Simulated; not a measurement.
# SrAl3O2: what a guessed cell relaxes into

Where does this trial cell of SrAl3O2 go when cell and atoms are let free?

Method: DFT PBE, scalar-relativistic, plane waves, PAW.

## 1. The system as given

It takes space group P6/mmm (No. 191, hexagonal). The conventional cell has a = 5.292 Å, b = 5.292 Å, c = 4.061 Å, α = 90.00°, β = 90.00°, γ = 120.00°. Sr (site symmetry 6/mmm) has 6 O at 3.06 Å and 12 Al at 3.34 Å as nearest neighbours. Al (site symmetry mmm) is surrounded by 4 O at 2.54 Å and 4 Al at 2.65 Å. O (site symmetry -6m2) has 6 Al at 2.54 Å and 3 Sr at 3.06 Å as nearest neighbours.

As a file:

```cif
data_structure
_symmetry_space_group_name_H-M 'P 1'
_symmetry_Int_Tables_number 1
_cell_length_a 5.2919
_cell_length_b 5.2919
_cell_length_c 4.0607
_cell_angle_alpha 90.000
_cell_angle_beta 90.000
_cell_angle_gamma 120.000
_cell_volume 98.48
loop_
_atom_site_label
_atom_site_type_symbol
_atom_site_fract_x
_atom_site_fract_y
_atom_site_fract_z
_atom_site_occupancy
Sr1 Sr 0.00000 0.00000 0.00000 1
Al1 Al 0.50000 0.00000 0.50000 1
Al2 Al 0.50000 0.50000 0.50000 1
Al3 Al 0.00000 0.50000 0.50000 1
O1 O 0.33333 0.66667 0.00000 1
O2 O 0.66667 0.33333 0.00000 1
```

A structure generator made this guess: species swapped into a database cell of LaAl3Pd2 (P6/mmm, No. 191), with Sr on the La sites and O on the Pd sites. The dimensions are guesses.

## 2. The guess as it stands, on a coarse mesh

Input file input.yaml:

```yaml
crystal:
  lattice:
    - [5.29191743, 0.0, 0.0]
    - [-2.64595872, 4.58293493, 0.0]
    - [0.0, 0.0, 4.06074629]
  atoms:
    - { symbol: Sr, position: [0.0, 0.0, 0.0] }
    - { symbol: Al, position: [0.5, 0.0, 0.5] }
    - { symbol: Al, position: [0.5, 0.5, 0.5] }
    - { symbol: Al, position: [0.0, 0.5, 0.5] }
    - { symbol: O, position: [0.33333333, 0.66666667, 0.0] }
    - { symbol: O, position: [0.66666667, 0.33333333, 0.0] }
basis:
  ecutwfc: 420
kpoints:
  mp_grid: { grid: [6, 6, 4] }
hamiltonian:
  xc: pbe
scf:
  occupations: { method: gaussian, width: 0.1 }
  lower_state_search: "off"
output:
  forces: true
  stress: true
  eigenvalues: true
```

Started as:

```sh
$ dft run input.yaml --threads 1 --pin off --max-ram 2560MiB --backend cpu --events-out ev --progress --plain --runs-dir out
```

What it wrote, shortened:

```text
Warning: RAYON_NUM_THREADS=1 ignored (pool sized by the plan → 1); use --threads N
[...]
Pseudopotentials: kind: paw
Pseudopotential: Sr, paw, valence charge 10, recommended cutoff 420 eV (normal), Sr.paw
Pseudopotential: Al, paw, valence charge 3, recommended cutoff 420 eV (normal), Al.paw
Pseudopotential: O, paw, valence charge 6, recommended cutoff 420 eV (normal), O.paw
Functional definition: PBE
[...]
Crystal: 6 atoms, lattice volume = 98.483 Å³
Basis set: ecut = 420 eV, 1903 PW (Γ), exchange–correlation on 72×72×60 points (8 copies of the dense FFT grid, shifted against one another)
Bands: 22, of which v1, the nominal top of the filled ones, is band 16 counted from 1 (15 counted from 0)
Symmetry: 24 space group operations
[...]
SCF converged after 6 iterations
Free energy (F): -6291.371392 eV
[...]
E sigma→0 (E₀):  -6291.367855 eV
Entropy (-TS):   -0.007075 eV (-1.179 meV/atom)
Fermi energy:    7.705147 eV
[...]
--- Forces (eV/Å), atoms counted from 1 ---
  atom   1  Sr     0.00000000     0.00000000     0.00000000
  atom   2  Al     0.00000000     0.00000000     0.00000000
  atom   3  Al    -0.00000000     0.00000000     0.00000000
  atom   4  Al     0.00000000     0.00000000     0.00000000
  atom   5  O      0.00000000     0.00000000     0.00000000
  atom   6  O     -0.00000000    -0.00000000     0.00000000
[...]
--- Stress (GPa, compression-positive) ---
       -3.532295      -0.000000      -0.000000
       -0.000000      -3.532295      -0.000000
       -0.000000      -0.000000     -10.376770
  P = ⅓ Tr σ = -5.8138 GPa (-58.138 kbar)
--- Band table (eV; the first three rows and the last of 21) ---
[... band rows left out ...]
[...]
```

Wall time 3.1 s (1 thread of Intel Xeon at 2.70GHz, shared host); peak memory 0.37 GiB.

Read-out: pressure -5.8 GPa, largest force 0.00 eV/Å, gap on this mesh none (metal). A cheap, loose relaxation comes first.

## 3. Spin check on a coarse mesh

input.yaml, as its differences from that of step 2:

```diff
@@ -10,4 +10,4 @@
     - { symbol: Al, position: [0.0, 0.5, 0.5] }
-    - { symbol: O, position: [0.33333333, 0.66666667, 0.0] }
-    - { symbol: O, position: [0.66666667, 0.33333333, 0.0] }
+    - { symbol: O, position: [0.33333333, 0.66666667, 0.0], spin: 1.0 }
+    - { symbol: O, position: [0.66666667, 0.33333333, 0.0], spin: 1.0 }
 basis:
@@ -25 +25,4 @@
   eigenvalues: true
+  populations: true
+magnetization:
+  spin_polarized: true
```

Started as:

```sh
$ dft run input.yaml --threads 1 --pin off --max-ram 2560MiB --backend cpu --events-out ev --progress --plain --runs-dir out
```

What it wrote, shortened:

```text
[...]
SCF converged after 16 iterations
Magnetization: -0.0000 μB (15.5000 up, 15.5000 down)
Absolute magnetization: 0.0000 μB (∫|ρ↑−ρ↓|, with the PAW one-centre terms)
Spin contamination: 0.0000 ħ² per cell (⟨S²⟩ above its minimum at these occupations)
[...]
       -0.000000      -0.000000     -10.376885
  P = ⅓ Tr σ = -5.8139 GPa (-58.139 kbar)
--- Band table (eV; the first three rows and the last of 42) ---
[... band rows left out ...]
[...]
--- Löwdin populations: 6 sites ---
  site symbol       q [e]    m [muB]
     0     Sr      8.1702     0.0000
     1     Al      2.9070    -0.0000
     2     Al      2.9070    -0.0000
     3     Al      2.9070    -0.0000
     4      O      6.7948    -0.0000
     5      O      6.7948    -0.0000
  spilling = 0.016747 (of n_electrons = 31.000000)
```

Run time: 17 s. Hardware: 1 thread of Intel Xeon at 2.70GHz, shared host; peak memory 0.42 GiB.

Per atom:

```
atom  Löwdin electrons
 Sr1              8.17
 Al2              2.91
 Al3              2.91
 Al4              2.91
  O5              6.79
  O6              6.79
```

The Löwdin counts miss 0.52 of the 31 electrons, which the atomic orbitals do not span, so they are no charges.

The same cell is solved with trial moments on O. The largest site moment that stays is 0.00 μB and the cell's total 0.00 μB. The workflow keeps spin only above 0.25 μB on a site, so the next run goes without spin.

(Part 1 of 3 ends here.)
